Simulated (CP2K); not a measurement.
# GeSiH5Cl (SMILES [SiH3][GeH2][Cl]): GFN2-xTB

What is the energy change on altering one bond length of GeSiH5Cl at GFN2-xTB? 

The results are computed with CP2K 2026.2.

2 further runs of the same task are left out: 2 set aside as unsound or not needed. Runs told in other sessions of the task aren't counted.

## (1) The molecule

GeSiH5Cl: 8 atoms, total charge 0, spin state singlet. As SMILES, `[SiH3][GeH2][Cl]`. The coordinates come from a PBE0-D4/def2-TZVP relaxation.

Bond lengths: Si1–Ge2 2.380 Å, Ge2–Cl3 2.169 Å, Si1–H4 1.487 Å, Si1–H5 1.484 Å, Si1–H6 1.484 Å, Ge2–H7 1.537 Å, Ge2–H8 1.537 Å. Some angles: Si1–Ge2–Cl3 106.5°, Si1–Ge2–H7 114.0°, Si1–Ge2–H8 114.0°, Cl3–Ge2–H7 106.1°, Cl3–Ge2–H8 106.1°, Ge2–Si1–H4 109.5°, Ge2–Si1–H5 108.9°, Ge2–Si1–H6 108.9°, H7–Ge2–H8 109.6°, H4–Si1–H5 109.7°.

## (2) A single-point energy at GFN2-xTB

Contents of mol.inp:

```
&GLOBAL
  PROJECT_NAME mol
  RUN_TYPE ENERGY
  PRINT_LEVEL MEDIUM
&END
&FORCE_EVAL
  METHOD QUICKSTEP
  &DFT
    # Quickstep
    &QS
      METHOD XTB
      EPS_DEFAULT 1.0E-10
      &XTB
        GFN_TYPE TBLITE
        &TBLITE
          METHOD GFN2
        &END
        CHECK_ATOMIC_CHARGES F
      &END
    &END
    # isolated system
    &POISSON
      PERIODIC NONE
      POISSON_SOLVER ANALYTIC
    &END
    &SCF
      SCF_GUESS ATOMIC
      EPS_SCF 1.0E-07
      MAX_SCF 150
      ADDED_MOS 8
      &DIAGONALIZATION
        ALGORITHM STANDARD
      &END
      &MIXING
        METHOD DIRECT_P_MIXING
        ALPHA 0.4
      &END
      &SMEAR ON
        METHOD FERMI_DIRAC
        ELECTRONIC_TEMPERATURE [K] 300
      &END
    &END
    &PRINT
      &MOMENTS
        PERIODIC F
        REFERENCE COM
        MAX_MOMENT 1
      &END
      &MO ON
        ENERGIES T
        OCCUPATION_NUMBERS T
        NDIGITS 6
        &EACH
          QS_SCF 0
        &END
        ADD_LAST NUMERIC
      &END
      &HIRSHFELD OFF
      &END
    &END
  &END
  # structure
  &SUBSYS
    &CELL
      ABC 13.7 14.3 13.2
      PERIODIC NONE
    &END
    &COORD
      SCALED T
      Si   0.42900000   0.56258042   0.46424621
      Ge   0.54592701   0.44304895   0.49613258
      Cl   0.63532847   0.49188112   0.62096591
      H    0.36467153   0.53383217   0.37903409
      H    0.48110219   0.65009091   0.43724621
      H    0.36951825   0.57714685   0.55687500
      H    0.61635036   0.42534266   0.40752652
      H    0.50113139   0.34990909   0.53104167
    &END
  &END
&END
```

On the command line:

```
$ OMP_NUM_THREADS=1 cp2k.psmp mol.inp > mol.out
```

What it wrote:

```text
CP2K| version string:                                       CP2K version 2026.2
[...]
 GLOBAL| Method name                                                        CP2K
[...]
 GLOBAL| Run type                                                         ENERGY
[...]
                             - Atoms:                                          8
[...]
                             - Spherical basis functions:                     32
[...]
 Number of electrons:                                                         20
[...]
  *** SCF run converged in    22 steps ***
[...]
  Fermi energy:                                                -0.24914373062070
[...]
 TB_DIPOLE| Moment [Debye]         -2.38159113       0.66237578      -1.86747088
 TB_DIPOLE| Derivative [a.u.]       0.00000000       0.00000000       0.00000000
[...]
 ENERGY| Total FORCE_EVAL ( QS ) energy [hartree]            -10.804999277720231
[...]
```

It took 0.3 s on 1 thread of Arm Neoverse V1, shared host.

## (3) The distorted shape, same level

Contents of mol.inp:

```
&FORCE_EVAL
   METHOD Quickstep
   &DFT
      ! Quickstep
      &QS
         METHOD XTB
         EPS_DEFAULT 1.0E-10
         &XTB
            GFN_TYPE TBLITE
            &TBLITE
               METHOD GFN2
            &END TBLITE
            CHECK_ATOMIC_CHARGES F
         &END XTB
      &END QS
      &POISSON
         PERIODIC NONE
         POISSON_SOLVER ANALYTIC
      &END POISSON
      &SCF
         SCF_GUESS ATOMIC
         EPS_SCF 1.0E-07
         MAX_SCF 150
         ADDED_MOS 8
         &DIAGONALIZATION
            ALGORITHM STANDARD
         &END DIAGONALIZATION
         &MIXING
            METHOD DIRECT_P_MIXING
            ALPHA 0.4
         &END MIXING
         &SMEAR ON
            METHOD FERMI_DIRAC
            ELECTRONIC_TEMPERATURE [K] 300
         &END SMEAR
      &END SCF
      &PRINT
         &MOMENTS
            PERIODIC F
            REFERENCE COM
            MAX_MOMENT 1
         &END MOMENTS
         &MO ON
            ENERGIES T
            OCCUPATION_NUMBERS T
            NDIGITS 6
            &EACH
               QS_SCF 0
            &END EACH
            ADD_LAST NUMERIC
         &END MO
         &HIRSHFELD OFF
         &END HIRSHFELD
      &END PRINT
   &END DFT
   ! structure
   &SUBSYS
      &CELL
         ABC 13.9 14.3 13.4
         PERIODIC NONE
      &END CELL
      &COORD
         SCALED T
         Si   0.42202079   0.56258042   0.47256813
         Ge   0.53726540   0.44304895   0.50397858
         Cl   0.62538050   0.49188112   0.62694873
         H    0.35861791   0.53383217   0.38862784
         H    0.47337331   0.65009091   0.44597112
         H    0.36339489   0.57714685   0.56381440
         H    0.64138209   0.41648909   0.37305127
         H    0.49311432   0.34990909   0.53836664
      &END COORD
   &END SUBSYS
&END FORCE_EVAL
&GLOBAL
   PROJECT mol
   RUN_TYPE ENERGY
   PRINT_LEVEL MEDIUM
&END GLOBAL
```

On the command line:

```
$ OMP_NUM_THREADS=1 cp2k.psmp mol.inp > mol.out
```

What it wrote:

```text
CP2K| version string:                                       CP2K version 2026.2
[...]
 GLOBAL| Method name                                                        CP2K
[...]
 GLOBAL| Run type                                                         ENERGY
[...]
                             - Atoms:                                          8
[...]
                             - Spherical basis functions:                     32
[...]
 Number of electrons:                                                         20
[...]
  *** SCF run converged in    30 steps ***
[...]
  Fermi energy:                                                -0.31079236618572
[...]
 TB_DIPOLE| Moment [Debye]         -3.86897380       1.47436725      -0.43558326
 TB_DIPOLE| Derivative [a.u.]       0.00000000       0.00000000       0.00000000
[...]
 ENERGY| Total FORCE_EVAL ( QS ) energy [hartree]            -10.761700112999788
[...]
```

It took 0.32 s on 1 thread of Arm Neoverse V1, shared host.

## (4) Results

Level: GFN2-xTB.

| quantity | value |
| --- | --- |
| first shape: total energy | -10.80500 Eh |
| first shape: dipole moment (from atomic charges alone) | 3.10 D |
| first shape: HOMO energy | -10.57 eV |
| first shape: LUMO energy | -5.88 eV |
| first shape: HOMO–LUMO gap | 4.68 eV |
| first shape: dispersion energy | -13.40 kJ/mol |
| distorted shape: total energy | -10.76170 Eh |
| distorted shape: dipole moment (from atomic charges alone) | 4.16 D |
| distorted shape: HOMO energy | -10.32 eV |
| distorted shape: LUMO energy | -7.56 eV |
| distorted shape: HOMO–LUMO gap | 2.75 eV |
| distorted shape: dispersion energy | -15.99 kJ/mol |
| energy change with the Ge2–H7 bond stretched from 1.537 to 2.306 Å | 1.178 eV |

**Reading.** One bond (distorted shape) is far stretched, which a spin-restricted single reference describes badly. With the Ge2–H7 bond stretched from 1.537 to 2.306 Å the energy rises by 1.18 eV (114 kJ/mol). The first shape isn't relaxed at this level, so the change isn't measured from a minimum. A restricted reference can't describe the breaking bond well at this length. The dipole (first shape) comes from point charges on the atoms alone, without atomic dipoles, so it is partial. The dipole (distorted shape) comes from point charges on the atoms alone, without atomic dipoles, so it is partial.
